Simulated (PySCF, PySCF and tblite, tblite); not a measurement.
# C₇H₃NS₂: telling isomers apart by computed NMR, part 2 of 3

PySCF and tblite. Atoms count from 0.

## 7. Shieldings, isomer B, conformer 1: KT2/pcSseg-1 in water

The job: settings as JSON, then the geometry in Å.

```
{"job": {"xc": "KT2", "basis": "pcSseg-1", "solvent": "water", "kind": "nmr", "pop": false}, "charge": 0, "multiplicity": 1}
N      4.367461     0.015430     0.575736
C      3.235454     0.130466     0.424296
C      1.857231     0.262346     0.242355
C      0.910989    -0.715818     0.392405
C     -0.390242    -0.240365     0.130563
C     -1.707974    -0.773240     0.125981
C     -2.629372     0.156091    -0.211791
S     -1.957859     1.725598    -0.543164
C     -0.386034     1.110514    -0.216516
S      1.180731     1.815313    -0.229569
H      1.147662    -1.725073     0.677182
H     -1.941249    -1.794720     0.363578
H     -3.691186     0.033946    -0.294397
```

Output:

```text
coarse grid: 13776 points
cycle   1  E = -1131.5303570017  dE =  1.886e+00  |g| = 5.300e-01  |ddm| = 4.422e+00
cycle   2  E = -1131.2822846074  dE =  2.481e-01  |g| = 1.105e+00  |ddm| = 1.925e+00
cycle   3  E = -1131.5880463740  dE = -3.058e-01  |g| = 2.341e-01  |ddm| = 1.436e+00
cycle   4  E = -1131.5992187311  dE = -1.117e-02  |g| = 9.063e-02  |ddm| = 2.705e-01
cycle   5  E = -1131.6013212797  dE = -2.103e-03  |g| = 2.386e-02  |ddm| = 1.319e-01
cycle   6  E = -1131.6014481873  dE = -1.269e-04  |g| = 1.164e-02  |ddm| = 3.558e-02
cycle   7  E = -1131.6014823300  dE = -3.414e-05  |g| = 1.920e-03  |ddm| = 1.214e-02
cycle   8  E = -1131.6014831639  dE = -8.339e-07  |g| = 6.816e-04  |ddm| = 2.341e-03
final grid: 129056 points
cycle   9  E = -1131.6512500733  dE = -2.567e-04  |g| = 2.466e-02  |ddm| = 1.058e-01
cycle  10  E = -1131.6509234861  dE =  3.266e-04  |g| = 4.074e-02  |ddm| = 7.308e-02
cycle  11  E = -1131.6513729072  dE = -4.494e-04  |g| = 6.489e-03  |ddm| = 5.624e-02
cycle  12  E = -1131.6513833733  dE = -1.047e-05  |g| = 2.788e-03  |ddm| = 1.003e-02
cycle  13  E = -1131.6513854926  dE = -2.119e-06  |g| = 6.633e-04  |ddm| = 3.144e-03
cycle  14  E = -1131.6513855992  dE = -1.066e-07  |g| = 1.846e-04  |ddm| = 7.103e-04
cycle  15  E = -1131.6513856074  dE = -8.209e-09  |g| = 5.386e-05  |ddm| = 2.381e-04
cycle  16  E = -1131.6513856081  dE = -7.203e-10  |g| = 2.162e-05  |ddm| = 8.505e-05
converged SCF energy = -1131.6513856081

GIAO shielding tensors (ppm)
atom      isotropic    diamagn.    paramagn.     s11        s22        s33       span
  0 N      -16.293     343.545    -359.838   -167.917    -95.564    214.601    382.518
  1 C       71.265     254.923    -183.657    -36.441    -30.872    281.109    317.551
  2 C       78.144     265.742    -187.597     17.877     95.580    120.977    103.100
  3 C       57.765     246.674    -188.909    -18.680     38.960    153.015    171.696
  4 C       44.702     253.049    -208.347     13.216     16.440    104.450     91.234
  5 C       69.634     246.616    -176.983     -4.867     56.900    156.868    161.735
  6 C       55.431     261.573    -206.143    -17.242     59.010    124.524    141.766
  7 S      325.766    1057.359    -731.593    188.974    344.585    443.739    254.765
  8 C       42.065     267.607    -225.542     -1.639     23.682    104.152    105.791
  9 S      298.579    1056.529    -757.950    148.087    321.853    425.797    277.710
 10 H       23.475      31.125      -7.650     19.439     23.674     27.312      7.874
 11 H       23.934      30.415      -6.480     19.760     24.979     27.064      7.304
 12 H       24.027      29.441      -5.414     20.403     24.142     27.538      7.135
```

Wall time 21 s (1 thread of INTEL XEON PLATINUM 8581C at 2.30GHz, shared host); peak memory 0.92 GiB.

Key values: HOMO -5.97 eV, LUMO -2.45 eV; dipole 6.77 D.

## 8. Single-point energy, isomer B, conformer 1: PBE0/def2-SVP in water

Changed since step 7:

```diff
@@ -1,2 +1,2 @@
-{"job": {"xc": "KT2", "basis": "pcSseg-1", "solvent": "water", "kind": "nmr", "pop": false}, "charge": 0, "multiplicity": 1}
+{"job": {"xc": "PBE0", "basis": "def2-SVP", "solvent": "water", "kind": "sp"}, "charge": 0, "multiplicity": 1}
 N      4.367461     0.015430     0.575736
```

Output:

```text
coarse grid: 13776 points
cycle   1  E = -1118.3543110904  dE =  2.113e+00  |g| = 4.469e-01  |ddm| = 5.131e+00
cycle   2  E = -1118.2433451639  dE =  1.110e-01  |g| = 8.267e-01  |ddm| = 1.249e+00
cycle   3  E = -1118.4049832981  dE = -1.616e-01  |g| = 9.127e-02  |ddm| = 7.773e-01
cycle   4  E = -1118.4063606855  dE = -1.377e-03  |g| = 5.329e-02  |ddm| = 1.529e-01
cycle   5  E = -1118.4070987662  dE = -7.381e-04  |g| = 1.268e-02  |ddm| = 7.486e-02
cycle   6  E = -1118.4071376474  dE = -3.888e-05  |g| = 3.651e-03  |ddm| = 1.659e-02
cycle   7  E = -1118.4071409610  dE = -3.314e-06  |g| = 8.139e-04  |ddm| = 4.949e-03
final grid: 129056 points
cycle   8  E = -1118.5245538764  dE = -1.225e-05  |g| = 1.013e-02  |ddm| = 4.192e-02
cycle   9  E = -1118.5245247468  dE =  2.913e-05  |g| = 1.428e-02  |ddm| = 3.165e-02
cycle  10  E = -1118.5245823392  dE = -5.759e-05  |g| = 1.503e-03  |ddm| = 2.005e-02
cycle  11  E = -1118.5245829482  dE = -6.091e-07  |g| = 2.761e-04  |ddm| = 2.128e-03
cycle  12  E = -1118.5245829670  dE = -1.876e-08  |g| = 8.960e-05  |ddm| = 4.146e-04
cycle  13  E = -1118.5245829689  dE = -1.860e-09  |g| = 3.033e-05  |ddm| = 1.202e-04
cycle  14  E = -1118.5245829691  dE = -1.917e-10  |g| = 1.261e-05  |ddm| = 4.030e-05
converged SCF energy = -1118.5245829691
```

Wall time 9 s (1 thread of INTEL XEON PLATINUM 8581C at 2.30GHz, shared host).

In short: HOMO -6.88 eV, LUMO -1.59 eV; dipole 6.49 D.

## 9. The ensemble, isomer B: properties at KT2/pcSseg-1 in water

The job: settings as JSON, then the geometry in Å.

```
{"job": {"study": "conf", "smiles": "N#Cc1cc2ccsc2s1", "search": {"seed": 3639, "n_embed": 45, "ff_keep": 10, "window": 2.5, "nmax": 4, "temps": [250, 298.15, 350], "t_ref": 298.15, "order": 0.0005}, "level": {"nmr": {"xc": "KT2", "basis": "pcSseg-1", "solvent": "water"}, "sp": {"xc": "PBE0", "basis": "def2-SVP", "solvent": "water"}}, "kind": "conf"}, "charge": 0, "multiplicity": 1}
N      4.367461     0.015430     0.575736
C      3.235454     0.130466     0.424296
C      1.857231     0.262346     0.242355
C      0.910989    -0.715818     0.392405
C     -0.390242    -0.240365     0.130563
C     -1.707974    -0.773240     0.125981
C     -2.629372     0.156091    -0.211791
S     -1.957859     1.725598    -0.543164
C     -0.386034     1.110514    -0.216516
S      1.180731     1.815313    -0.229569
H      1.147662    -1.725073     0.677182
H     -1.941249    -1.794720     0.363578
H     -3.691186     0.033946    -0.294397
```

Output:

```text
conformer  sym    E(xTB)   E(DFT)   G(298.15 K)  weight  dipole/D
    1     Cs      0.000    0.000    0.000   1.0000    6.491

mean shielding (ppm) by class
class atoms           250 K   298.15 K      350 K
  0 N  0            -16.293    -16.293    -16.293
  1 C  1             71.265     71.265     71.265
  2 C  2             78.144     78.144     78.144
  3 C  3             57.765     57.765     57.765
  4 C  4             44.702     44.702     44.702
  5 C  5             69.634     69.634     69.634
  6 C  6             55.431     55.431     55.431
  7 S  7            325.766    325.766    325.766
  8 C  8             42.065     42.065     42.065
  9 S  9            298.579    298.579    298.579
 10 H  10            23.475     23.475     23.475
 11 H  11            23.934     23.934     23.934
 12 H  12            24.027     24.027     24.027
```

The search (ETKDG and KDG, MMFF94s, GFN2-xTB) embedded 45 structures, kept 1 distinct ones after the force field and 1 after xTB; 1 was carried on (window 2.5 kcal/mol at the search's own energies). Energies: PBE0/def2-SVP in water with D3(BJ).

Conformer by conformer (298 K):

| no. | group | mirror pair | ΔE xTB | ΔE DFT | ΔG | weight (%) | μ (D) | A, B, C (GHz) |
| --- | --- | --- | --- | --- | --- | --- | --- | --- |
| 1 | Cs | no | 0.00 | 0.00 | 0.00 | 100.0 | 6.49 | 2.99, 0.67, 0.54 |

Energies in kcal/mol. ΔG holds xTB vibrations and rotation, symmetry numbers and mirror pairs.

Shifts against references run at the same level (¹³C TMS 186.5, ¹H TMS 31.60 ppm of shielding), by class of atoms, at 298 K:

| atoms | environment | average |
| --- | --- | --- |
| C8 | ring-fusion aromatic carbon | 144.4 |
| C4 | ring-fusion aromatic carbon | 141.8 |
| C6 | aromatic CH next to the ring sulfur | 131.0 |
| C3 | aromatic CH | 128.7 |
| C5 | aromatic CH | 116.8 |
| C1 | nitrile carbon | 115.2 |
| C2 | substituted aromatic carbon next to the ring sulfur | 108.3 |
| H10 | hydrogen on an aromatic CH | 8.12 |
| H11 | hydrogen on an aromatic CH | 7.66 |
| H12 | hydrogen on an aromatic CH next to the ring sulfur | 7.57 |
| N0 | nitrile nitrogen | -16.3 (σ) |
| S9 | aromatic ring sulfur | 299 (σ) |
| S7 | aromatic ring sulfur | 326 (σ) |

Effective distances for nuclear Overhauser effects, ⟨r⁻⁶⟩^(−1/6) over all pairs of two classes (Å): H11···H12 2.62; H10···H11 3.11.

## 10. Shieldings, isomer A, conformer 1: B97-2/pcSseg-1 in tetrahydrofuran

The job: settings as JSON, then the geometry in Å.

```
{"job": {"xc": "B97-2", "basis": "pcSseg-1", "solvent": "tetrahydrofuran", "kind": "nmr", "pop": false}, "charge": 0, "multiplicity": 1}
N     -1.938381     2.851917     0.288447
C     -1.618740     1.754742     0.147862
C     -1.212107     0.410210    -0.023287
C     -2.062514    -0.641041    -0.236632
S     -1.262487    -2.160857    -0.406800
C      0.258473    -1.390820    -0.189444
S      1.879813    -1.952391    -0.162169
C      2.430637    -0.330650     0.115253
C      1.432589     0.584722     0.182735
C      0.156249    -0.022523     0.005953
H     -3.137204    -0.595100    -0.303067
H      3.488547    -0.149248     0.214113
H      1.580736     1.641524     0.349307
```

Output:

```text
coarse grid: 13776 points
cycle   1  E = -1119.4249587488  dE =  2.108e+00  |g| = 4.380e-01  |ddm| = 4.324e+00
cycle   2  E = -1119.3176284344  dE =  1.073e-01  |g| = 8.159e-01  |ddm| = 1.326e+00
cycle   3  E = -1119.4705437708  dE = -1.529e-01  |g| = 1.110e-01  |ddm| = 8.331e-01
cycle   4  E = -1119.4726233097  dE = -2.080e-03  |g| = 6.009e-02  |ddm| = 1.576e-01
cycle   5  E = -1119.4735700814  dE = -9.468e-04  |g| = 1.317e-02  |ddm| = 7.863e-02
cycle   6  E = -1119.4736082911  dE = -3.821e-05  |g| = 4.422e-03  |ddm| = 1.504e-02
cycle   7  E = -1119.4736129440  dE = -4.653e-06  |g| = 8.733e-04  |ddm| = 5.149e-03
final grid: 129056 points
cycle   8  E = -1119.5239418247  dE = -6.068e-05  |g| = 3.470e-03  |ddm| = 5.346e-02
cycle   9  E = -1119.5239412693  dE =  5.554e-07  |g| = 2.936e-03  |ddm| = 5.925e-03
cycle  10  E = -1119.5239428598  dE = -1.591e-06  |g| = 1.469e-03  |ddm| = 4.184e-03
cycle  11  E = -1119.5239433450  dE = -4.852e-07  |g| = 3.958e-04  |ddm| = 1.414e-03
cycle  12  E = -1119.5239433787  dE = -3.370e-08  |g| = 1.297e-04  |ddm| = 4.060e-04
cycle  13  E = -1119.5239433825  dE = -3.802e-09  |g| = 2.859e-05  |ddm| = 1.303e-04
cycle  14  E = -1119.5239433826  dE = -1.619e-10  |g| = 1.280e-05  |ddm| = 4.250e-05
converged SCF energy = -1119.5239433826

GIAO shielding tensors (ppm)
atom      isotropic    diamagn.    paramagn.     s11        s22        s33       span
  0 N      -29.632     342.882    -372.514   -191.946   -134.333    237.383    429.329
  1 C       65.218     258.367    -193.149    -52.792    -41.309    289.757    342.549
  2 C       81.553     253.478    -171.926      9.844     84.780    150.033    140.189
  3 C       35.269     253.124    -217.855    -49.160     27.290    127.677    176.836
  4 S      302.209    1054.598    -752.389    161.306    304.431    440.889    279.583
  5 C       41.396     268.782    -227.386    -12.882     26.697    110.374    123.256
  6 S      315.287    1055.662    -740.375    160.912    355.801    429.149    268.236
  7 C       48.564     260.709    -212.145    -32.038     50.550    127.180    159.218
  8 C       63.289     246.946    -183.657    -18.957     50.667    158.157    177.114
  9 C       37.876     252.500    -214.624     -9.367     14.069    108.926    118.292
 10 H       23.489      29.048      -5.559     19.921     25.021     25.524      5.603
 11 H       24.052      29.572      -5.519     20.306     24.462     27.389      7.083
 12 H       23.885      30.983      -7.097     19.457     25.150     27.049      7.592
```

It took 26 s on 1 thread of INTEL XEON PLATINUM 8581C at 2.30GHz, shared host; peak memory 1.1 GiB.

In short: HOMO -6.73 eV, LUMO -1.52 eV; dipole 4.66 D.

## 11. Single-point energy, isomer A, conformer 1: PBE0/pcseg-1 in tetrahydrofuran

Changed since step 10:

```diff
@@ -1,2 +1,2 @@
-{"job": {"xc": "B97-2", "basis": "pcSseg-1", "solvent": "tetrahydrofuran", "kind": "nmr", "pop": false}, "charge": 0, "multiplicity": 1}
+{"job": {"xc": "PBE0", "basis": "pcseg-1", "solvent": "tetrahydrofuran", "kind": "sp"}, "charge": 0, "multiplicity": 1}
 N     -1.938381     2.851917     0.288447
```

Output:

```text
coarse grid: 13776 points
cycle   1  E = -1118.7963076401  dE =  2.181e+00  |g| = 3.948e-01  |ddm| = 4.962e+00
cycle   2  E = -1118.7139613751  dE =  8.235e-02  |g| = 7.277e-01  |ddm| = 1.274e+00
cycle   3  E = -1118.8361060895  dE = -1.221e-01  |g| = 8.665e-02  |ddm| = 7.912e-01
cycle   4  E = -1118.8371071951  dE = -1.001e-03  |g| = 5.794e-02  |ddm| = 1.593e-01
cycle   5  E = -1118.8380070378  dE = -8.998e-04  |g| = 1.026e-02  |ddm| = 8.342e-02
cycle   6  E = -1118.8380304565  dE = -2.342e-05  |g| = 3.558e-03  |ddm| = 1.372e-02
cycle   7  E = -1118.8380336549  dE = -3.198e-06  |g| = 6.494e-04  |ddm| = 4.740e-03
final grid: 129056 points
cycle   8  E = -1118.9038565541  dE = -1.417e-05  |g| = 9.499e-03  |ddm| = 4.944e-02
cycle   9  E = -1118.9038288711  dE =  2.768e-05  |g| = 1.363e-02  |ddm| = 3.177e-02
cycle  10  E = -1118.9038821032  dE = -5.323e-05  |g| = 1.366e-03  |ddm| = 1.990e-02
cycle  11  E = -1118.9038825251  dE = -4.219e-07  |g| = 4.058e-04  |ddm| = 1.757e-03
cycle  12  E = -1118.9038825590  dE = -3.388e-08  |g| = 1.365e-04  |ddm| = 4.459e-04
cycle  13  E = -1118.9038825628  dE = -3.892e-09  |g| = 4.258e-05  |ddm| = 1.601e-04
cycle  14  E = -1118.9038825632  dE = -3.993e-10  |g| = 1.524e-05  |ddm| = 5.770e-05
converged SCF energy = -1118.9038825632
```

Wall time 9.3 s (1 thread of INTEL XEON PLATINUM 8581C at 2.30GHz, shared host).

In short: HOMO -6.98 eV, LUMO -1.51 eV; dipole 4.77 D.

## 12. Averages, isomer A: properties at B97-2/pcSseg-1 in tetrahydrofuran

The job: settings as JSON, then the geometry in Å.

```
{"job": {"study": "conf", "smiles": "N#Cc1csc2sccc12", "search": {"seed": 3639, "n_embed": 45, "ff_keep": 10, "window": 2.5, "nmax": 4, "temps": [250, 298.15, 350], "t_ref": 298.15, "order": 0.0005}, "level": {"nmr": {"xc": "B97-2", "basis": "pcSseg-1", "solvent": "tetrahydrofuran"}, "sp": {"xc": "PBE0", "basis": "pcseg-1", "solvent": "tetrahydrofuran"}, "alter": {"geometry": "GFN1-xTB"}, "change": "B97-2/pcSseg-1; solvent tetrahydrofuran; energies PBE0/pcseg-1; GFN1-xTB geometries"}, "kind": "conf"}, "charge": 0, "multiplicity": 1}
N     -1.938381     2.851917     0.288447
C     -1.618740     1.754742     0.147862
C     -1.212107     0.410210    -0.023287
C     -2.062514    -0.641041    -0.236632
S     -1.262487    -2.160857    -0.406800
C      0.258473    -1.390820    -0.189444
S      1.879813    -1.952391    -0.162169
C      2.430637    -0.330650     0.115253
C      1.432589     0.584722     0.182735
C      0.156249    -0.022523     0.005953
H     -3.137204    -0.595100    -0.303067
H      3.488547    -0.149248     0.214113
H      1.580736     1.641524     0.349307
```

Output:

```text
conformer  sym    E(xTB)   E(DFT)   G(298.15 K)  weight  dipole/D
    1     Cs      0.000    0.000    0.000   1.0000    4.767

mean shielding (ppm) by class
class atoms           250 K   298.15 K      350 K
  0 N  0            -29.632    -29.632    -29.632
  1 C  1             65.219     65.219     65.219
  2 C  2             81.553     81.553     81.553
  3 C  3             35.269     35.269     35.269
  4 S  4            302.209    302.209    302.209
  5 C  5             41.397     41.397     41.397
  6 S  6            315.287    315.287    315.287
  7 C  7             48.564     48.564     48.564
  8 C  8             63.289     63.289     63.289
  9 C  9             37.876     37.876     37.876
 10 H  10            23.489     23.489     23.489
 11 H  11            24.052     24.052     24.052
 12 H  12            23.885     23.885     23.885
```

Against the first level, at 298 K (shieldings, ppm; largest changes first):

| atoms | KT2/pcSseg-1 in water | B97-2/pcSseg-1 in tetrahydrofuran | change |
| --- | --- | --- | --- |
| N0 | -11.7 | -29.6 | -17.9 |
| S4 | 315 | 302 | -13 |
| S6 | 326 | 315 | -10 |
| C3 | 44.5 | 35.3 | -9.3 |
| C8 | 71.8 | 63.3 | -8.5 |
| C2 | 90.0 | 81.6 | -8.5 |
| C7 | 56.2 | 48.6 | -7.7 |
| C5 | 48.7 | 41.4 | -7.3 |
| C1 | 72.3 | 65.2 | -7.0 |
| C9 | 44.6 | 37.9 | -6.7 |

Weights: from PBE0/def2-SVP in water energies 1: 100 %; from PBE0/pcseg-1 in tetrahydrofuran energies 1: 100 % (with a dispersion term where the level has one and the same thermal terms, so they don't follow from the SCF energies alone).

[end of part 2 of 3]

Hardware used for the timed runs behind this: one thread of Intel Xeon Platinum 8581C. The machines were shared with other jobs.
